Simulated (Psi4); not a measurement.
# AlNH3OF (SMILES [NH2][Al]([OH])[F]) at wB97X/cc-pVDZ

What is the vertical ionisation energy of AlNH3OF at wB97X/cc-pVDZ? 

The calculation is run with Psi4 1.11.

## 1. The molecule

AlNH3OF has 7 atoms, charge 0, and is taken as a singlet. As SMILES, `[NH2][Al]([OH])[F]`. Geometry: relaxed at PBE0-D4/def2-TZVP. This is one conformer, not always the lowest.

Bond lengths: N1–Al2 1.755 Å, Al2–O3 1.685 Å, Al2–F4 1.644 Å, N1–H5 1.006 Å, N1–H6 1.006 Å, O3–H7 0.954 Å. Angles: N1–Al2–O3 124.9°, N1–Al2–F4 118.1°, O3–Al2–F4 117.0°, Al2–N1–H5 123.7°, Al2–N1–H6 125.7°, Al2–O3–H7 124.9°, H5–N1–H6 110.6°.

## 2. Energy and gradient at wB97X/cc-pVDZ

job.inp reads:

```
memory 2.2 GB

molecule m {
  0 1
  N     -0.569800     0.926800    -0.530800
  Al    -0.133300    -0.630000     0.151800
  O      1.368400    -1.004200     0.819000
  F     -1.265600    -1.822100     0.146500
  H     -1.473200     1.130200    -0.925100
  H      0.029600     1.732300    -0.586700
  H      2.105200    -0.401000     0.879500
  symmetry c1
}

set globals {
  basis                cc-pVDZ
  reference            rks
  puream               true
  e_convergence        1e-09
  d_convergence        1e-08
  scf_type             pk
  dft_radial_points    99
  dft_spherical_points 590
}

result, w = gradient('wb97x', return_wfn=True)
oeprop(w, 'WIBERG_LOWDIN_INDICES', 'LOWDIN_CHARGES', 'MULLIKEN_CHARGES', title='WB97X')
print_variables()
```

Launch:

```console
$ psi4 job.inp job.out -n 1
```

job.out (excerpt; [...] marks lines left out):

```text
[...]
  Running in c1 symmetry.
[...]
  Nuclear repulsion =  160.681135521526329
[...]
  Multiplicity = 1
[...]
  Nalpha       = 20
  Nbeta        = 20
[...]
    Number of basis functions: 75
[...]
   @RKS iter   1:  -473.78843597122915   -8.31989e-01   1.29202e-02 DIIS/ADIIS
[...]
   @RKS iter  11:  -474.15602358288839   -2.87059e-11   8.96320e-09 DIIS
[...]
    Orbital Energies [Eh]
    ---------------------
    Doubly Occupied:
       1A    -56.083308     2A    -24.704820     3A    -19.191028
       4A    -14.379163     5A     -4.265526     6A     -2.817692
       7A     -2.814903     8A     -2.813077     9A     -1.254295
      10A     -1.098526    11A     -0.955981    12A     -0.619305
      13A     -0.590049    14A     -0.553591    15A     -0.517877
      16A     -0.502057    17A     -0.487872    18A     -0.439738
      19A     -0.429703    20A     -0.365699
[...]
  @RKS Final Energy:  -474.15602358288839
   => Energetics <=
    Nuclear Repulsion Energy =            160.6811355215263291
    One-Electron Energy =                -977.3427344996853208
    Two-Electron Energy =                 376.0139656978474818
    DFT Exchange-Correlation Energy =     -33.5083903025768919
    Empirical Dispersion Energy =           0.0000000000000000
    VV10 Nonlocal Energy =                  0.0000000000000000
    Total Energy =                       -474.1560235828883947
[...]
 Multipole Moments:
 ------------------------------------------------------------------------------------
     Multipole            Electronic (a.u.)      Nuclear  (a.u.)        Total (a.u.)
 ------------------------------------------------------------------------------------
 L = 1.  Multiply by 2.5417464519 to convert [e a0] to [Debye]
 Dipole X            :         -1.6299002            2.1020419            0.4721418
 Dipole Y            :         -3.9353851            5.2268855            1.2915004
 Dipole Z            :          0.7415839           -1.0084989           -0.2669149
 Magnitude           :                                                    1.4007622
[...]
  -Total Gradient:
     Atom            X                  Y                   Z
    ------   -----------------  -----------------  -----------------
       1        0.000029844630     0.000151169460    -0.000035843788
       2       -0.004480143629    -0.015363155226     0.003567163933
       3       -0.012142297042     0.005806994447    -0.006327927696
       4        0.018049407556     0.018888425368     0.000122967202
       5        0.005490514461    -0.001676025476     0.002543151505
       6       -0.003424232380    -0.005388600279     0.000584444700
       7       -0.003660883930    -0.002181846905    -0.000583582102
[...]
  Mulliken Charges: (a.u.)
   Center  Symbol    Alpha    Beta     Spin     Total
       1     N     3.65823  3.65823  0.00000 -0.31646
       2    AL     6.11231  6.11231  0.00000  0.77537
       3     O     4.21020  4.21020  0.00000 -0.42040
       4     F     4.69678  4.69678  0.00000 -0.39356
       5     H     0.44813  0.44813  0.00000  0.10373
       6     H     0.45397  0.45397  0.00000  0.09207
       7     H     0.42038  0.42038  0.00000  0.15925
   Total alpha = 20.00000, Total beta = 20.00000, Total charge =  0.00000
  Lowdin Charges: (a.u.)
[...]
```

It took 34 s on 1 thread of AMD EPYC 7R43 (Zen 3), shared host; peak memory 1.1 GiB.

## 3. The doublet cation: the energy at U-wB97X/cc-pVDZ

calc.in reads:

```
memory 2200 mb

molecule mol {
  1 2
  N     -0.569800     0.926800    -0.530800
  Al    -0.133300    -0.630000     0.151800
  O      1.368400    -1.004200     0.819000
  F     -1.265600    -1.822100     0.146500
  H     -1.473200     1.130200    -0.925100
  H      0.029600     1.732300    -0.586700
  H      2.105200    -0.401000     0.879500
  symmetry c1
  no_reorient
  no_com
}

set reference uks
set puream true
set e_convergence 1e-09
set d_convergence 1e-08
set scf_type pk
set dft_radial_points 99
set dft_spherical_points 590
set maxiter 100

energy("wb97x/cc-pVDZ")
```

Launch:

```console
$ psi4 calc.in calc.out -n 1
```

calc.out (excerpt; [...] marks lines left out):

```text
[...]
  Running in c1 symmetry.
[...]
  Nuclear repulsion =  160.681135521526301
[...]
  Multiplicity = 2
[...]
  Nalpha       = 20
  Nbeta        = 19
[...]
    Number of basis functions: 75
[...]
   @UKS iter   1:  -473.53209253281670   -5.75646e-01   1.03824e-02 ADIIS/DIIS
[...]
   @UKS iter  15:  -473.77893524800243   -7.84439e-12   8.00315e-09 DIIS
[...]
   @S^2 Observed:                7.545441299E-01
[...]
    Orbital Energies [Eh]
    ---------------------
    Alpha Occupied:
       1A    -56.345026     2A    -24.910063     3A    -19.404681
       4A    -14.794047     5A     -4.526777     6A     -3.078580
       7A     -3.076393     8A     -3.074071     9A     -1.456870
      10A     -1.356332    11A     -1.305951    12A     -0.956722
      13A     -0.906628    14A     -0.815221    15A     -0.802047
      16A     -0.735446    17A     -0.698821    18A     -0.692756
      19A     -0.651083    20A     -0.634193
    Alpha Virtual:
      21A     -0.153300    22A     -0.106775    23A     -0.063429
      24A     -0.051301    25A     -0.033083    26A      0.033797
[...]
  @UKS Final Energy:  -473.77893524800243
   => Energetics <=
    Nuclear Repulsion Energy =            160.6811355215263006
    One-Electron Energy =                -966.9368939218514925
    Two-Electron Energy =                 365.8121910360100628
    DFT Exchange-Correlation Energy =     -33.3353678836872618
    Empirical Dispersion Energy =           0.0000000000000000
    VV10 Nonlocal Energy =                  0.0000000000000000
    Total Energy =                       -473.7789352480024263
[...]
 Multipole Moments:
 ------------------------------------------------------------------------------------
     Multipole            Electronic (a.u.)      Nuclear  (a.u.)        Total (a.u.)
 ------------------------------------------------------------------------------------
 L = 1.  Multiply by 2.5417464519 to convert [e a0] to [Debye]
 Dipole X            :         10.1803646          -10.3993518           -0.2189873
 Dipole Y            :         47.0158519          -44.7362425            2.2796094
 Dipole Z            :        -11.2594892           10.3859348           -0.8735544
 Magnitude           :                                                    2.4510552
[...]
```

Wall time 28 s (1 thread of AMD EPYC 7R43 (Zen 3), shared host); peak memory 1.1 GiB.

## 4. Summary of results

Level: wB97X/cc-pVDZ.

| quantity | value |
| --- | --- |
| singlet AlNH3OF: total energy | -474.15602 Eh |
| singlet AlNH3OF: dipole moment | 3.56 D |
| singlet AlNH3OF: HOMO energy | -9.95 eV |
| singlet AlNH3OF: LUMO energy | 2.06 eV |
| singlet AlNH3OF: HOMO–LUMO gap | 12.01 eV |
| singlet AlNH3OF: largest force on an atom | 1.343 eV/Å |
| doublet cation: total energy | -473.77894 Eh |
| doublet cation: HOMO energy (highest over α and β) | -16.97 eV |
| doublet cation: LUMO energy (lowest over α and β) | -10.59 eV |
| doublet cation: ⟨S²⟩ | 0.755 |
| vertical ionisation energy (to the doublet cation) | 10.261 eV |

**Reading.** The vertical ionisation energy comes to 10.26 eV (990 kJ/mol). The largest force (singlet AlNH3OF) is 1.34 eV/Å: the shape isn't a stationary point for this species at this level. The negative HOMO energy of the first species, 9.95 eV, lies 0.31 eV below that difference.
